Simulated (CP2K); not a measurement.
**GaBSiH6O (SMILES [OH][GaH][BH][SiH3]): a chain of runs**

Aim: a structure relaxation (GFN1-xTB), then the harmonic vibrations of GaBSiH6O. 

The calculation is run with CP2K 2026.2.

2 further runs of the same task are left out: 2 set aside as unsound or not needed.

## 1. The molecule

GaBSiH6O: 10 atoms, total charge 0, spin state singlet. SMILES: `[OH][GaH][BH][SiH3]`. All atoms were displaced at random from a relaxed shape. The run starts from this shape.

Bond lengths: O1–Ga2 1.705 Å, Ga2–B3 2.089 Å, B3–Si4 1.945 Å, O1–H5 1.019 Å, Ga2–H6 1.557 Å, B3–H7 1.153 Å, Si4–H8 1.512 Å, Si4–H9 1.481 Å, Si4–H10 1.468 Å. Some angles: O1–Ga2–B3 106.0°, Ga2–B3–Si4 117.2°, O1–Ga2–H6 116.2°, B3–Ga2–H6 137.8°, Ga2–O1–H5 156.1°, Ga2–B3–H7 120.7°, Si4–B3–H7 121.5°, B3–Si4–H8 109.7°, B3–Si4–H9 113.9°, B3–Si4–H10 116.5°.

## 2. A structure relaxation at GFN1-xTB (run 1)

Contents of molecule.xyz:

```xyz
10

O     -1.826235     1.052876    -0.890321
Ga    -0.658153     1.612330     0.218877
B      1.031212     0.419306    -0.071955
Si     0.856166    -1.478743     0.317450
H     -2.715230     1.057484    -1.387652
H     -1.080620     2.813718     1.114337
H      1.972778     0.845567    -0.582832
H      0.083030    -2.157999    -0.790772
H      0.168275    -1.768923     1.597036
H      2.103080    -2.250462     0.383919
```

Contents of run.inp:

```
&GLOBAL
   PROJECT run
   RUN_TYPE GEO_OPT
   PRINT_LEVEL LOW
&END GLOBAL

&FORCE_EVAL
   METHOD QS
   &DFT
      &QS
         METHOD XTB
         EPS_DEFAULT 1.0E-10
         &XTB
            GFN_TYPE 1
            CHECK_ATOMIC_CHARGES F
         &END XTB
      &END QS
      &POISSON
         PERIODIC NONE
         POISSON_SOLVER ANALYTIC
      &END POISSON
      # SCF settings
      &SCF
         SCF_GUESS ATOMIC
         EPS_SCF 1.0E-07
         MAX_SCF 100
         ADDED_MOS 2
         &DIAGONALIZATION
            ALGORITHM STANDARD
         &END DIAGONALIZATION
         &MIXING
            METHOD BROYDEN_MIXING
            ALPHA 0.4
            NBUFFER 8
         &END MIXING
         &SMEAR ON
            METHOD FERMI_DIRAC
            ELECTRONIC_TEMPERATURE [K] 300
         &END SMEAR
      &END SCF
      &PRINT
         &MOMENTS
            PERIODIC F
            REFERENCE COM
            MAX_MOMENT 1
         &END MOMENTS
         &MULLIKEN OFF
         &END MULLIKEN
         &HIRSHFELD OFF
         &END HIRSHFELD
      &END PRINT
   &END DFT
   # atoms, cell and kinds
   &SUBSYS
      # vacuum box
      &CELL
         ABC 16.8 17.1 15
         PERIODIC NONE
      &END CELL
      &TOPOLOGY
         COORD_FILE_NAME molecule.xyz
         COORD_FILE_FORMAT XYZ
         &CENTER_COORDINATES
         &END CENTER_COORDINATES
      &END TOPOLOGY
   &END SUBSYS
&END FORCE_EVAL

&MOTION
   &GEO_OPT
      OPTIMIZER BFGS
      MAX_ITER 100
      MAX_FORCE 1.0E-04
      RMS_FORCE 6.7E-05
   &END GEO_OPT
   &PRINT
      &TRAJECTORY
         &EACH
            GEO_OPT 1
         &END EACH
      &END TRAJECTORY
      &FORCES ON
         &EACH
            GEO_OPT 1
         &END EACH
      &END FORCES
      &RESTART OFF
      &END RESTART
      &RESTART_HISTORY OFF
      &END RESTART_HISTORY
   &END PRINT
&END MOTION
```

Launch:

```sh
$ OMP_NUM_THREADS=1 cp2k.psmp run.inp > run.out
```

Standard output:

```text
CP2K| version string:                                       CP2K version 2026.2
[...]
 GLOBAL| Method name                                                        CP2K
[...]
 GLOBAL| Run type                                                        GEO_OPT
[...]
                             - Atoms:                                         10
[...]
                             - Spherical basis functions:                     38
[...]
 Number of electrons:                                                         22
[...]
     1 NoMix/Diag. 0.40E+00    0.0     1.40141839       -12.3631569279 -1.24E+01
[...]
  *** SCF run converged in    77 steps ***
[...]
 ENERGY| Total FORCE_EVAL ( QS ) energy [hartree]            -12.490281699712995
[...]
 OPT| Step number                                                              0
[...]
 OPT| Total energy [hartree]                                      -12.4902816997
[...]
 OPT| Step number                                                             72
[...]
 OPT| Total energy [hartree]                                      -12.5030378209
[...]
 OPT| Step number                                                             73
[...]
 OPT| Total energy [hartree]                                      -12.5030378145
[...]
 ***                    GEOMETRY OPTIMIZATION COMPLETED                      ***
[...]
    25 Broy./Diag. 0.40E+00    0.0     0.00000007       -12.5030378604  7.24E-08
  *** SCF run converged in    25 steps ***
[...]
  Fermi energy:                                                -0.37042453550391
[...]
 TB_DIPOLE| Moment [Debye]          0.39073104       1.03448186       0.49536725
 TB_DIPOLE| Derivative [a.u.]       0.00000000       0.00000000       0.00000000
 ENERGY| Total FORCE_EVAL ( QS ) energy [hartree]            -12.503037860388941
[...]
```

Run time: 6 s. Hardware: 1 thread of Arm Neoverse N1, shared host; peak memory 0.15 GiB.

Steps, from the record of the run:

```csv
step,energy from the first frame kept (eV),largest force (eV/Å)
1,0.0000,1.9332
4,-0.0732,0.2005
7,-0.0881,0.2570
10,-0.1023,0.0803
13,-0.1094,0.1987
16,-0.1251,0.1128
19,-0.1317,0.0443
22,-0.1349,0.0835
25,-0.1379,0.0507
28,-0.1424,0.0833
31,-0.1449,0.0724
34,-0.1459,0.0295
37,-0.1468,0.0349
40,-0.1475,0.0288
43,-0.1481,0.0237
46,-0.1486,0.0350
49,-0.1490,0.0468
52,-0.1500,0.0247
55,-0.1513,0.0457
58,-0.1522,0.0319
61,-0.1525,0.0222
64,-0.1527,0.0170
67,-0.1529,0.0191
70,-0.1530,0.0055
73,-0.1530,0.0010
74,-0.1530,0.0010
```

After the run. Bond lengths: O1–Ga2 1.800 Å, Ga2–B3 2.082 Å, B3–Si4 1.982 Å, O1–H5 0.956 Å, Ga2–H6 1.562 Å, B3–H7 1.232 Å, Si4–H8 1.457 Å, Si4–H9 1.461 Å, Si4–H10 1.461 Å. Some angles: O1–Ga2–B3 110.7°, Ga2–B3–Si4 138.6°, O1–Ga2–H6 115.1°, B3–Ga2–H6 134.2°, Ga2–O1–H5 135.9°, Ga2–B3–H7 110.9°, Si4–B3–H7 110.2°, B3–Si4–H8 113.6°, B3–Si4–H9 117.6°, B3–Si4–H10 106.3°.

## 3. The harmonic vibrations at GFN1-xTB (run 2)

Contents of molecule.xyz:

```xyz
10

O      6.515829     9.791302     6.468812
Ga     7.991741     9.915978     7.491708
B      9.296771     8.342423     7.094972
Si     9.695264     6.529308     7.790759
H      5.725018    10.312962     6.338002
H      8.038361    11.158259     8.437383
H     10.129334     8.664228     6.245520
H      9.947284     5.546195     6.745698
H      8.720334     5.922480     8.693505
H     10.935029     6.646009     8.554582
```

Contents of calc.inp:

```
&force_eval
 method Quickstep
 &dft
  &qs
   method XTB
   eps_default 1.0E-10
   &xtb
    gfn_type 1
    check_atomic_charges F
   &end xtb
  &end qs
  &poisson
   periodic NONE
   poisson_solver ANALYTIC
  &end poisson
  &scf
   scf_guess ATOMIC
   eps_scf 1.0E-08
   max_scf 100
   added_mos 2
   &diagonalization
    algorithm STANDARD
   &end diagonalization
   &mixing
    method BROYDEN_MIXING
    alpha 0.4
    nbuffer 8
   &end mixing
   &smear ON
    method FERMI_DIRAC
    electronic_temperature [K] 300
   &end smear
  &end scf
  &print
   &moments
    periodic F
    reference COM
    max_moment 1
   &end moments
   &mulliken OFF
   &end mulliken
   &hirshfeld OFF
   &end hirshfeld
  &end print
 &end dft
 &subsys
  &cell
   abc 17.2 17.6 14.4
   periodic NONE
  &end cell
  &topology
   coord_file_name molecule.xyz
   coord_file_format XYZ
   &center_coordinates
   &end center_coordinates
  &end topology
 &end subsys
&end force_eval

&vibrational_analysis
 dx 0.01
 intensities T
 nproc_rep 1
 &print
  &program_run_info ON
  &end program_run_info
 &end print
&end vibrational_analysis

&global
 project calc
 run_type VIBRATIONAL_ANALYSIS
 print_level LOW
&end global
```

Launch:

```sh
$ OMP_NUM_THREADS=1 cp2k.psmp calc.inp > calc.out
```

Standard output:

```text
CP2K| version string:                                       CP2K version 2026.2
 CP2K| Input file name                                                  calc.inp

 GLOBAL| Basis set file name                                           BASIS_SET
 GLOBAL| Potential file name                                           POTENTIAL
 GLOBAL| Coordinate file name                                       molecule.xyz
 GLOBAL| Method name                                                        CP2K
 GLOBAL| Project name                                                       calc
 GLOBAL| Run type                                           VIBRATIONAL_ANALYSIS
 GLOBAL| FFT library                                                       FFTW3
 GLOBAL| Diagonalization library                                       ScaLAPACK
 GLOBAL| Global print level                                                  LOW
 GLOBAL| Total number of message passing processes                             1
 GLOBAL| Number of threads for this process                                    1
 GLOBAL| CPU model name                                                  UNKNOWN

 GENERATE|  Preliminary Number of Bonds generated:                             0
 GENERATE|  Achieved consistency in connectivity generation.

 TOTAL NUMBERS AND MAXIMUM NUMBERS

  Total number of            - Atomic kinds:                                   5
                             - Atoms:                                         10
                             - Shell sets:                                    22
                             - Shells:                                        22
                             - Primitive Cartesian functions:                156
                             - Cartesian basis functions:                     40
                             - Spherical basis functions:                     38

  Maximum angular momentum of the orbital basis functions:                     2

 SCF PARAMETERS         Density guess:                                    ATOMIC
                        --------------------------------------------------------
                        max_scf:                                             100
                        max_scf_history:                                       0
                        max_diis:                                              4
                        --------------------------------------------------------
                        eps_scf:                                        1.00E-08
                        eps_scf_history:                                0.00E+00
                        eps_diis:                                       1.00E-01
                        eps_eigval:                                     1.00E-05
                        --------------------------------------------------------
                        level_shift [a.u.]:                             0.000000
                        added MOs                                         2    0
                        --------------------------------------------------------
                        Mixing method:                            BROYDEN_MIXING
                                                charge density mixing in g-space
                        --------------------------------------------------------
                        Smear method:                                FERMI_DIRAC
                        Electronic temperature [K]:                        300.0
                        Electronic temperature [a.u.]:                  9.50E-04
                        Accuracy threshold:                             1.00E-10
                        --------------------------------------------------------
                        No outer SCF

Program received signal SIGABRT: Process abort signal.

Backtrace for this error:
#0  0x4b88f60ef957 in ???
#1  0x4b89169a4cac in __pthread_kill_implementation
#2  0x4b891694bfb7 in raise
#3  0x4b8916935d37 in abort
#4  0x4b88f67c2d83 in ???
#5  0x4b88f67c4297 in ???
#6  0x4b88f76999ab in ???
#7  0x4b88f76a3c7b in ???
#8  0x4b88f751555b in ???
#9  0x4b88f63a4d13 in ???
#10  0x4b88f619a0cf in ???
#11  0x4b88f6195f43 in ???
#12  0x4b88f61969cb in ???
#13  0x4b88f8754dcb in ???
#14  0x4b88f7d8807b in ???
#15  0x4b88f6a76e43 in ???
#16  0x4b88f6a79d0b in ???
#17  0x4b88f6190db3 in ???
#18  0x4b88f618ef13 in ???
#19  0x4b8916936573 in __libc_start_call_main
#20  0x4b8916936657 in __libc_start_main_impl
#21  0x4b88f618f06f in ???
#22  0xffffffffffffffff in ???
```

Wall time 0.74 s (1 thread of Arm Neoverse N1, shared host); peak memory 0.17 GiB.

The job broke off with an error.

## 4. Outcome

| quantity | value |
| --- | --- |
| run 1, GFN1-xTB: total energy at the end | -12.50304 Eh |
| run 1, GFN1-xTB: dipole moment (from atomic charges alone) | 1.21 D |
| run 1, GFN1-xTB: dispersion energy | -7.06 kJ/mol |
| run 2, GFN1-xTB | no result (crashed) |

The dipole (run 1, GFN1-xTB) comes from point charges on the atoms alone, without atomic dipoles, so it is partial. The optimisation (run 1, GFN1-xTB) took 73 steps and changed the energy by -0.347 eV. 1 of the 2 runs did not end normally.
